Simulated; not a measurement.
# The pair CH₂O···FH₃Si: a pair, distance and angle, part 2 of 2

A grid of calculations on the pair CH₂O···FH₃Si, to see where the energy is lowest and how it rises around there.

RKS PBE-D4/def2-SVPD.

**4. Reference: CH2O by itself, as typed**

Contents of input.yaml:

```yaml
crystal:
  periodic: [false, false, false]
  atoms:
    - { symbol: C, position_ang: [-0.110958, -0.236279, -2.028064] }
    - { symbol: O, position_ang: [0.178696, 0.729931, -1.351213] }
    - { symbol: H, position_ang: [-0.120392, -0.183425, -3.151437] }
    - { symbol: H, position_ang: [-0.38089, -1.22081, -1.561324] }
basis:
  gaussian: { orbitals: def2-SVPD }
hamiltonian:
  xc: pbe
  dispersion: d4
output:
  forces: true
```

On the command line:

```bash
$ dft run input.yaml --threads 1 --pin off --max-ram 2560MiB --backend cpu --events-out ev --progress --plain --runs-dir out
```

Log:

```text
Warning: RAYON_NUM_THREADS=1 ignored (pool sized by the plan → 1); use --threads N
Engine: dft, x86_64-unknown-linux-gnu
Functional definition: PBE
  parameter kappa = 0.804
  parameter beta = 0.06672455060314922
  exchange = pbe_x(kappa = kappa, mu = beta*pi^2/3)
  correlation = pbe_c(beta = beta)
482 factors; their error is unknown
mean field evaluation 1: about -3106.3501 eV, gradient 4.3e1 eV
mean field evaluation 2: about -3086.1645 eV, gradient 1.1e2 eV
mean field evaluation 4: about -3110.0818 eV, gradient 5.4e0 eV
mean field evaluation 8: about -3110.1189 eV, gradient 4.8e-2 eV
mean field -3110.11892258 eV, -114.2947622904 hartree, gradient 5.0e-6 eV, S^2 0.000000; 0 other end points of the search recorded, 0 dependent functions left out
the calculation of the forces begins
reference -3110.11895452 eV, -114.2947634644 hartree; 8, 8 occupied and 51, 51 virtual orbitals, 482 factors
Total energy: -3110.14322743 eV, -114.2956554773 hartree
Atom 0 at    -0.110958    -0.236279    -2.028064 Å, force     0.104227     0.352858     0.170722 eV/Å
Atom 1 at     0.178696     0.729931    -1.351213 Å, force    -0.048814    -0.163491    -0.103710 eV/Å
Atom 2 at    -0.120392    -0.183425    -3.151437 Å, force    -0.021869    -0.073149    -0.046752 eV/Å
Atom 3 at    -0.380890    -1.220810    -1.561324 Å, force    -0.033544    -0.116218    -0.020261 eV/Å
Dipole moment:    -0.113473    -0.378563    -0.264632 e Å
```

It took 0.53 s on 1 thread of Intel Xeon Platinum 8375C at 2.90GHz (Ice Lake), shared host; peak memory 0.097 GiB.

**5. The grid**

The axes are (1) distance Si5···O2: 9 values from 2.534 to 3.934 Å; (2) turn of C1, O2, H3, H4 about Si5: 9 values from −60 to 60 °.

Nothing else is relaxed (both partners rigid). Energies count from the two partners far apart, frozen as in the relaxed pair, each in its own basis (no counterpoise correction). Points are written as (first, second).

Of the runs on the grid, 3 are shown in the steps below; the others differ only in the two coordinates.

**6. Point (2.735 Å, 0°)**

Contents of input.yaml:

```yaml
crystal:
  periodic: [false, false, false]
  atoms:
    - { symbol: C, position_ang: [-0.117862, -0.281615, -1.749983] }
    - { symbol: O, position_ang: [0.171791, 0.684596, -1.073132] }
    - { symbol: H, position_ang: [-0.127297, -0.228761, -2.873356] }
    - { symbol: H, position_ang: [-0.387794, -1.266146, -1.283243] }
    - { symbol: Si, position_ang: [0.10479, 0.244652, 1.62542] }
    - { symbol: F, position_ang: [-0.32324, -1.191757, 0.894058] }
    - { symbol: H, position_ang: [0.057153, -0.034811, 3.100371] }
    - { symbol: H, position_ang: [-0.900727, 1.289824, 1.262516] }
    - { symbol: H, position_ang: [1.495569, 0.602575, 1.209773] }
basis:
  gaussian: { orbitals: def2-SVPD }
hamiltonian:
  xc: pbe
  dispersion: d4
output:
  forces: true
```

On the command line:

```bash
$ dft run input.yaml --threads 1 --pin off --max-ram 2560MiB --backend cpu --events-out ev --progress --plain --runs-dir out
```

Log:

```text
Warning: RAYON_NUM_THREADS=1 ignored (pool sized by the plan → 1); use --threads N
Engine: dft, x86_64-unknown-linux-gnu
Functional definition: PBE
  parameter kappa = 0.804
  parameter beta = 0.06672455060314922
  exchange = pbe_x(kappa = kappa, mu = beta*pi^2/3)
  correlation = pbe_c(beta = beta)
1087 factors; their error is unknown
mean field evaluation 1: about -13738.3259 eV, gradient 5.2e1 eV
mean field evaluation 2: about -13715.5403 eV, gradient 1.2e2 eV
mean field evaluation 4: about -13743.2716 eV, gradient 1.0e1 eV
mean field evaluation 8: about -13743.4550 eV, gradient 1.2e-1 eV
mean field evaluation 16: about -13743.4122 eV, gradient 5.0e-5 eV
mean field -13743.41218590 eV, -505.0610822123 hartree, gradient 5.0e-5 eV, S^2 0.000000; 0 other end points of the search recorded, 0 dependent functions left out
the calculation of the forces begins
reference -13743.41223120 eV, -505.0610838772 hartree; 21, 21 occupied and 109, 109 virtual orbitals, 1087 factors
Total energy: -13743.54646218 eV, -505.0660167748 hartree
Atom 0 at    -0.117862    -0.281615    -1.749983 Å, force    -0.050282    -0.159414    -0.241902 eV/Å
Atom 1 at     0.171791     0.684596    -1.073132 Å, force     0.017272     0.068381    -0.095568 eV/Å
Atom 2 at    -0.127297    -0.228761    -2.873356 Å, force     0.013715     0.046627     0.019532 eV/Å
Atom 3 at    -0.387794    -1.266146    -1.283243 Å, force     0.023728     0.088293    -0.056885 eV/Å
Atom 4 at     0.104790     0.244652     1.625420 Å, force     0.040170     0.147164    -0.085117 eV/Å
Atom 5 at    -0.323240    -1.191757     0.894058 Å, force    -0.040226    -0.159088     0.247967 eV/Å
Atom 6 at     0.057153    -0.034811     3.100371 Å, force    -0.011774    -0.042090     0.017475 eV/Å
Atom 7 at    -0.900727     1.289824     1.262516 Å, force    -0.014129     0.010106     0.097589 eV/Å
Atom 8 at     1.495569     0.602575     1.209773 Å, force     0.021526     0.000020     0.096910 eV/Å
Dipole moment:    -0.027357    -0.077200    -0.277878 e Å
```

It took 2.6 s on 1 thread of Intel Xeon Platinum 8375C at 2.90GHz (Ice Lake), shared host; peak memory 0.15 GiB.

On the map this point reads −0.16 eV.

**7. The run at (3.065 Å, 0°)**

Contents of input.yaml:

```yaml
crystal:
  periodic: [false, false, false]
  atoms:
    - { symbol: C, position_ang: [-0.109778, -0.228532, -2.075585] }
    - { symbol: O, position_ang: [0.179876, 0.737679, -1.398735] }
    - { symbol: H, position_ang: [-0.119212, -0.175678, -3.198959] }
    - { symbol: H, position_ang: [-0.37971, -1.213063, -1.608846] }
    - { symbol: Si, position_ang: [0.10479, 0.244652, 1.62542] }
    - { symbol: F, position_ang: [-0.32324, -1.191757, 0.894058] }
    - { symbol: H, position_ang: [0.057153, -0.034811, 3.100371] }
    - { symbol: H, position_ang: [-0.900727, 1.289824, 1.262516] }
    - { symbol: H, position_ang: [1.495569, 0.602575, 1.209773] }
basis:
  gaussian: { orbitals: def2-SVPD }
hamiltonian:
  xc: pbe
  dispersion: d4
output:
  forces: true
```

On the command line:

```bash
$ dft run input.yaml --threads 1 --pin off --max-ram 2560MiB --backend cpu --events-out ev --progress --plain --runs-dir out
```

Log:

```text
Warning: RAYON_NUM_THREADS=1 ignored (pool sized by the plan → 1); use --threads N
Engine: dft, x86_64-unknown-linux-gnu
Functional definition: PBE
  parameter kappa = 0.804
  parameter beta = 0.06672455060314922
  exchange = pbe_x(kappa = kappa, mu = beta*pi^2/3)
  correlation = pbe_c(beta = beta)
1087 factors; their error is unknown
mean field evaluation 1: about -13738.1902 eV, gradient 5.3e1 eV
mean field evaluation 2: about -13713.4558 eV, gradient 1.3e2 eV
mean field evaluation 4: about -13743.3037 eV, gradient 1.1e1 eV
mean field evaluation 8: about -13743.5076 eV, gradient 1.2e-1 eV
mean field evaluation 16: about -13743.4646 eV, gradient 3.9e-5 eV
mean field -13743.46463610 eV, -505.0630097219 hartree, gradient 3.9e-5 eV, S^2 0.000000; 0 other end points of the search recorded, 0 dependent functions left out
the calculation of the forces begins
reference -13743.46468286 eV, -505.0630114403 hartree; 21, 21 occupied and 109, 109 virtual orbitals, 1087 factors
Total energy: -13743.58874399 eV, -505.0675706028 hartree
Atom 0 at    -0.109778    -0.228532    -2.075585 Å, force     0.006806     0.021520     0.024026 eV/Å
Atom 1 at     0.179876     0.737679    -1.398735 Å, force    -0.002590    -0.009359     0.005965 eV/Å
Atom 2 at    -0.119212    -0.175678    -3.198959 Å, force    -0.001745    -0.005865    -0.002587 eV/Å
Atom 3 at    -0.379710    -1.213063    -1.608846 Å, force    -0.002926    -0.009762     0.002366 eV/Å
Atom 4 at     0.104790     0.244652     1.625420 Å, force    -0.005687    -0.020466     0.013181 eV/Å
Atom 5 at    -0.323240    -1.191757     0.894058 Å, force     0.005058     0.018653    -0.019689 eV/Å
Atom 6 at     0.057153    -0.034811     3.100371 Å, force     0.001425     0.005351    -0.001656 eV/Å
Atom 7 at    -0.900727     1.289824     1.262516 Å, force     0.001085    -0.000449    -0.010825 eV/Å
Atom 8 at     1.495569     0.602575     1.209773 Å, force    -0.001427     0.000377    -0.010780 eV/Å
Dipole moment:    -0.024078    -0.069399    -0.230189 e Å
```

It took 2.8 s on 1 thread of Intel Xeon Platinum 8375C at 2.90GHz (Ice Lake), shared host; peak memory 0.15 GiB.

Energy on the map's scale: −0.20 eV.

**8. The run at (3.934 Å, −45°)**

Contents of input.yaml:

```yaml
crystal:
  periodic: [false, false, false]
  atoms:
    - { symbol: C, position_ang: [-0.9144, -3.091939, -1.333661] }
    - { symbol: O, position_ang: [-0.592692, -1.944273, -1.568086] }
    - { symbol: H, position_ang: [-1.140707, -3.818125, -2.162086] }
    - { symbol: H, position_ang: [-0.999118, -3.475103, -0.281987] }
    - { symbol: Si, position_ang: [0.10479, 0.244652, 1.62542] }
    - { symbol: F, position_ang: [-0.32324, -1.191757, 0.894058] }
    - { symbol: H, position_ang: [0.057153, -0.034811, 3.100371] }
    - { symbol: H, position_ang: [-0.900727, 1.289824, 1.262516] }
    - { symbol: H, position_ang: [1.495569, 0.602575, 1.209773] }
basis:
  gaussian: { orbitals: def2-SVPD }
hamiltonian:
  xc: pbe
  dispersion: d4
output:
  forces: true
```

On the command line:

```bash
$ dft run input.yaml --threads 1 --pin off --max-ram 2560MiB --backend cpu --events-out ev --progress --plain --runs-dir out
```

Log:

```text
Warning: RAYON_NUM_THREADS=1 ignored (pool sized by the plan → 1); use --threads N
Engine: dft, x86_64-unknown-linux-gnu
Functional definition: PBE
  parameter kappa = 0.804
  parameter beta = 0.06672455060314922
  exchange = pbe_x(kappa = kappa, mu = beta*pi^2/3)
  correlation = pbe_c(beta = beta)
1087 factors; their error is unknown
mean field evaluation 1: about -13737.6228 eV, gradient 5.4e1 eV
mean field evaluation 2: about -13692.6870 eV, gradient 1.5e2 eV
mean field evaluation 4: about -13742.5580 eV, gradient 2.0e1 eV
mean field evaluation 8: about -13743.2935 eV, gradient 2.4e-1 eV
mean field evaluation 16: about -13743.2502 eV, gradient 5.8e-5 eV
mean field -13743.25020286 eV, -505.0551294456 hartree, gradient 5.8e-5 eV, S^2 0.000000; 0 other end points of the search recorded, 0 dependent functions left out
the calculation of the forces begins
reference -13743.25025214 eV, -505.0551312565 hartree; 21, 21 occupied and 109, 109 virtual orbitals, 1087 factors
Total energy: -13743.35429113 eV, -505.0589546191 hartree
Atom 0 at    -0.914400    -3.091939    -1.333661 Å, force     0.133453     0.479694    -0.145259 eV/Å
Atom 1 at    -0.592692    -1.944273    -1.568086 Å, force    -0.119881    -0.394948    -0.332246 eV/Å
Atom 2 at    -1.140707    -3.818125    -2.162086 Å, force    -0.025273    -0.089698     0.016385 eV/Å
Atom 3 at    -0.999118    -3.475103    -0.281987 Å, force    -0.010786    -0.044713     0.086949 eV/Å
Atom 4 at     0.104790     0.244652     1.625420 Å, force    -0.129251    -0.463551     0.166796 eV/Å
Atom 5 at    -0.323240    -1.191757     0.894058 Å, force     0.114921     0.369533     0.406022 eV/Å
Atom 6 at     0.057153    -0.034811     3.100371 Å, force     0.025574     0.090207    -0.009595 eV/Å
Atom 7 at    -0.900727     1.289824     1.262516 Å, force     0.009025     0.025712    -0.094555 eV/Å
Atom 8 at     1.495569     0.602575     1.209773 Å, force     0.002218     0.027763    -0.094496 eV/Å
Dipole moment:    -0.029932    -0.123276     0.209904 e Å
```

Wall time 2.6 s (1 thread of Intel Xeon Platinum 8375C at 2.90GHz (Ice Lake), shared host); peak memory 0.15 GiB.

Energy on the map's scale: 0.032 eV.

**9. Energy over the grid**

81 points were computed. Energies in eV, from the two partners far apart, frozen as in the relaxed pair, each in its own basis (no counterpoise correction):

```csv
"turn of C1, O2, H3, H4 about Si5 (°) ↓, distance Si5···O2 (Å) →",2.534,2.610,2.735,2.889,3.065,3.259,3.470,3.695,3.934
60,0.39,0.28,0.14,0.03,−0.04,−0.08,−0.09,−0.08,−0.07
45,0.42,0.30,0.16,0.04,−0.03,−0.07,−0.08,−0.08,−0.07
30,0.26,0.17,0.06,−0.02,−0.07,−0.09,−0.10,−0.09,−0.08
15,0.02,−0.03,−0.10,−0.14,−0.15,−0.15,−0.13,−0.11,−0.09
0,−0.03,−0.09,−0.16,−0.20,−0.20,−0.19,−0.16,−0.14,−0.11
−15,0.82,0.55,0.24,0.03,−0.09,−0.14,−0.15,−0.14,−0.11
−30,4.37,3.35,2.11,1.15,0.52,0.18,0.01,−0.06,−0.08
−45,13.98,11.64,7.97,4.70,2.49,1.18,0.49,0.17,0.03
−60,22.32,18.27,14.28,10.75,6.22,3.08,1.38,0.56,0.20
```

On the same grid, dipole moment (D):

```csv
"turn of C1, O2, H3, H4 about Si5 (°) ↓, distance Si5···O2 (Å) →",2.534,2.610,2.735,2.889,3.065,3.259,3.470,3.695,3.934
60,3.33,3.24,3.11,2.98,2.86,2.76,2.68,2.62,2.57
45,2.94,2.85,2.72,2.58,2.46,2.36,2.28,2.22,2.17
30,2.57,2.47,2.33,2.19,2.06,1.95,1.86,1.80,1.75
15,2.15,2.05,1.91,1.76,1.63,1.52,1.43,1.36,1.31
0,1.58,1.51,1.39,1.27,1.16,1.07,1.00,0.94,0.90
−15,0.94,0.91,0.87,0.82,0.77,0.74,0.71,0.69,0.67
−30,1.05,1.01,0.94,0.89,0.86,0.84,0.83,0.83,0.83
−45,1.19,0.87,1.27,1.13,1.13,1.14,1.15,1.16,1.18
−60,2.57,2.17,1.32,0.81,1.58,1.25,1.36,1.45,1.51
```

**10. What came out**

The summary covers parts 1 to 2.

| quantity | value |
| --- | --- |
| lowest point | (3.065 Å, 0°), −0.20 eV |
| highest computed point | (2.534 Å, −60°), 22.53 eV above the lowest |
| dipole moment (D) | 0.67 at (3.934 Å, −15°) to 3.33 at (2.534 Å, 60°); 1.16 at the lowest point |
| time for the whole task | 11 min on 1 thread, shared host |

The lowest computed point is at (3.065 Å, 0°), −0.20 eV from the two partners far apart, frozen as in the relaxed pair, each in its own basis (no counterpoise correction). The grid is coarse, so the lowest point of the scanned range may lie between grid points; coordinates that were held can hide deeper minima. The highest computed point, (2.534 Å, −60°), lies 22.53 eV above the lowest. Between some neighbouring points the energy changes steeply, from close contacts of the rigid frames or a change of state; the map doesn't tell which. No counterpoise correction was made, so wells between separate parts tend to come out somewhat too deep.
